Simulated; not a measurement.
**Yttrium, simple cubic: r²SCAN0 at the r²SCAN geometry**

How do the levels change when part of the exchange is made exact, and what does it cost? Spin polarisation is left out. The cell comes from an earlier r²SCAN relaxation. Exact exchange is dear, so the k-mesh is coarse, and r²SCAN is run on the same mesh for comparison.

Method: DFT, plane waves (500 eV) with PBE-made PAW files, scalar-relativistic; functionals as named at each step.

### Step 1. The system as given

It takes space group Pm-3m (No. 221, cubic). Conventional cell: a = 3.267 Å, b = 3.267 Å, c = 3.267 Å, α = 90.00°, β = 90.00°, γ = 90.00°. Y (site symmetry m-3m) is surrounded by 6 Y at 3.27 Å.

Structure file:

```cif
data_structure
_symmetry_space_group_name_H-M 'Pm-3m'
_symmetry_Int_Tables_number 221
_cell_length_a 3.2666
_cell_length_b 3.2666
_cell_length_c 3.2666
_cell_angle_alpha 90.000
_cell_angle_beta 90.000
_cell_angle_gamma 90.000
_cell_volume 34.86
loop_
_atom_site_label
_atom_site_type_symbol
_atom_site_symmetry_multiplicity
_atom_site_Wyckoff_symbol
_atom_site_fract_x
_atom_site_fract_y
_atom_site_fract_z
_atom_site_occupancy
Y1 Y 1 a 0.00000 0.00000 0.00000 1
```

### Step 2. r²SCAN, coarse mesh

The run with r²SCAN.

Input file input.yaml:

```yaml
crystal:
  lattice:
    - [3.2665525396, 0.0, 0.0]
    - [0.0, 3.2665525396, 0.0]
    - [0.0, 0.0, 3.2665525396]
  atoms:
    - { symbol: "Y", position: [0.0, 0.0, 0.0] }
hamiltonian:
  xc: r2scan
  pseudopotentials:
    kind: paw
    paw:
      "Y": "pseudopotentials/Y.paw"
basis:
  ecutwfc: 500
  fft_grid_basis: typed
kpoints:
  mp_grid: { grid: [5, 5, 5], shift: [0, 0, 0] }
magnetization:
  spin_polarized: false
scf:
  occupations: { method: fermi_dirac, width: 0.1 }
```

The run is started by

```bash
$ dft run input.yaml --threads 4 --pin off --max-ram 8192MiB --backend cpu --events-out ev --progress --plain --runs-dir out
```

Log:

```text
Warning: RAYON_NUM_THREADS=4 ignored (pool sized by the plan → 4); use --threads N
Engine: dft, aarch64-unknown-linux-gnu
Pseudopotentials: kind: paw
Pseudopotential: Y, paw, valence charge 11, recommended cutoff 500 eV (meta_gga), <dir>
Functional definition: r2SCAN
  parameter k0 = 0.174
  parameter k1 = 0.065
  parameter a1 = 4.9479
  exchange = r2scan_x(k0 = k0, k1 = k1, a1 = a1)
  correlation = r2scan_c
Crystal: 1 atoms, lattice volume = 34.855 Å³
Basis set: ecut = 500 eV, 895 PW (Γ), exchange–correlation on 96×96×96 points (64 copies of the dense FFT grid, shifted against one another)
Bands: 10, of which v1, the nominal top of the filled ones, is band 6 counted from 1 (5 counted from 0)
Symmetry: 48 space group operations
Space group: Pm-3m (ITA 221), of the structure as read, at distance tolerance 3.3e-5 Å
k-points: 10 of 125
Non-local potential: Y, projectors of the file, l = 0: 3, l = 1: 2, l = 2: 2, l = 3: 1
PAW form: soft (Blöchl's): semilocal exchange-correlation on the pseudo side does not see the compensation charge
PAW frozen core: Y, regenerated for the run's functional (the file was generated under x = pbe(κ = 0.804, μ = 0.2195149727645171), c = pbe(β = 0.06672455060314922))
PAW one-centre angular grid: Y, 590 points (default); XC on 160 Gauss nodes
Initial density: superposition of atomic densities (neutral atoms: chi_scale 0, normalization atom), corrected by the library's trained network
Initial wavefunctions: pseudopotential atomic-orbital guess
Functional: x = r2scan, c = r2scan; τ floored in thin density (d = 2e-4 eV/Å³)
SCF iter   1: F=—  HF=-3858.879648 eV  |F-HF|=—  |Δ(HF+E_count)|=         —  Δρ=4.27e-3  dr2=2.22e-3  dr2_τ=1.39e-3  ethr=1.77e-3  ⟨swp⟩=5.0  Hψ=591  notcnv=0
preconditioner: auto → none  [metal: Δε(μ)=0.039 eV  Ē_g=4.202 eV  σ=0.100 eV  W_gap=0.10  n_scr=6 (ndim 8)  ℏωp=10.9 eV  f_vac=0.000  D(μ)=2.22/eV (n_scr^D=26)  sad-step TF]
SCF iter   2: F=—  HF=-3858.905621 eV  |F-HF|=—  |Δ(HF+E_count)|=   2.60e-2  Δρ=2.58e-3  dr2=1.01e-3  dr2_τ=3.73e-5  ethr=2.01e-5  ⟨swp⟩=2.0  Hψ=279  notcnv=0
SCF iter   3: F=—  HF=-3858.906336 eV  |F-HF|=—  |Δ(HF+E_count)|=   7.16e-4  Δρ=3.72e-4  dr2=6.14e-5  dr2_τ=3.57e-6  ethr=9.18e-6  ⟨swp⟩=3.0  Hψ=171  notcnv=0
SCF iter   4: F=—  HF=-3858.906332 eV  |F-HF|=—  |Δ(HF+E_count)|=   4.48e-6  Δρ=1.45e-4  dr2=5.73e-6  dr2_τ=1.17e-6  ethr=5.58e-7  ⟨swp⟩=2.1  Hψ=122  notcnv=0
SCF iter   5: F=—  HF=-3858.906333 eV  |F-HF|=—  |Δ(HF+E_count)|=   1.16e-6  Δρ=7.90e-5  dr2=2.05e-6  dr2_τ=2.07e-8  ethr=5.21e-8  ⟨swp⟩=2.2  Hψ=162  notcnv=0
SCF iter   6: F=-3858.906334 eV  HF=-3858.906334 eV  |F-HF|=4.04e-8  |Δ(HF+E_count)|=   1.25e-6  Δρ=1.37e-5  dr2=5.68e-8  dr2_τ=1.37e-9  ethr=9.09e-10  ⟨swp⟩=1.0  Hψ=292  notcnv=0
SCF 1 converged in 6 iterations: F = -3858.906334 eV  dr2 = 5.68e-8
SCF converged after 6 iterations
Free energy (F): -3858.906334 eV
Harris-Foulkes:  -3858.906334 eV  (|F-HF|=4.04e-8)
Internal energy: -3858.836765 eV  (E = F + TS)
E sigma→0 (E₀):  -3858.871549 eV
Entropy (-TS):   -0.069569 eV (-69.569 meV/atom)
Fermi energy:    8.813427 eV
--- Per-component energies (eV) ---
  E_band       = -139.818501
  E_kinetic    = 304.412894
  E_local      = -659.791515  (includes V_loc(G=0)·N_el)
  E_nonlocal   = 50.379275
  E_hartree    = 211.777467
  E_xc         = -166.963181
  E_vxc        = -220.785283  (∫ρ·V_xc dr)
  E_paw        = -2841.800080  (= ΣΔE_a)
  E_vpaw       = -49.786773  (= ΣTr[D̂ρ^β])
  E_aug_tail   = 0.000003  (compensation charges beyond the density's cutoff)
  E_vtau       = 12.196874  (kinetic-family band-sum trace: ∫τ·v_τ [+ j·A + Jᵃ·Aᵃ] dr)
  E_ewald      = -756.697674
  E_core_change = -0.153953  (= ΣΔE_core)
  E_smearing   = -0.069569  (= −TS)
  E_closure    = 0.000000  (closes the sum)
  Σ components = -3858.906334   (vs F -3858.906334, Δ=0.00e0)
```

It took 0.44 s on 4 threads of Arm Neoverse V1, shared host; peak memory 0.29 GiB.

(Continued in part 2 of 2.)
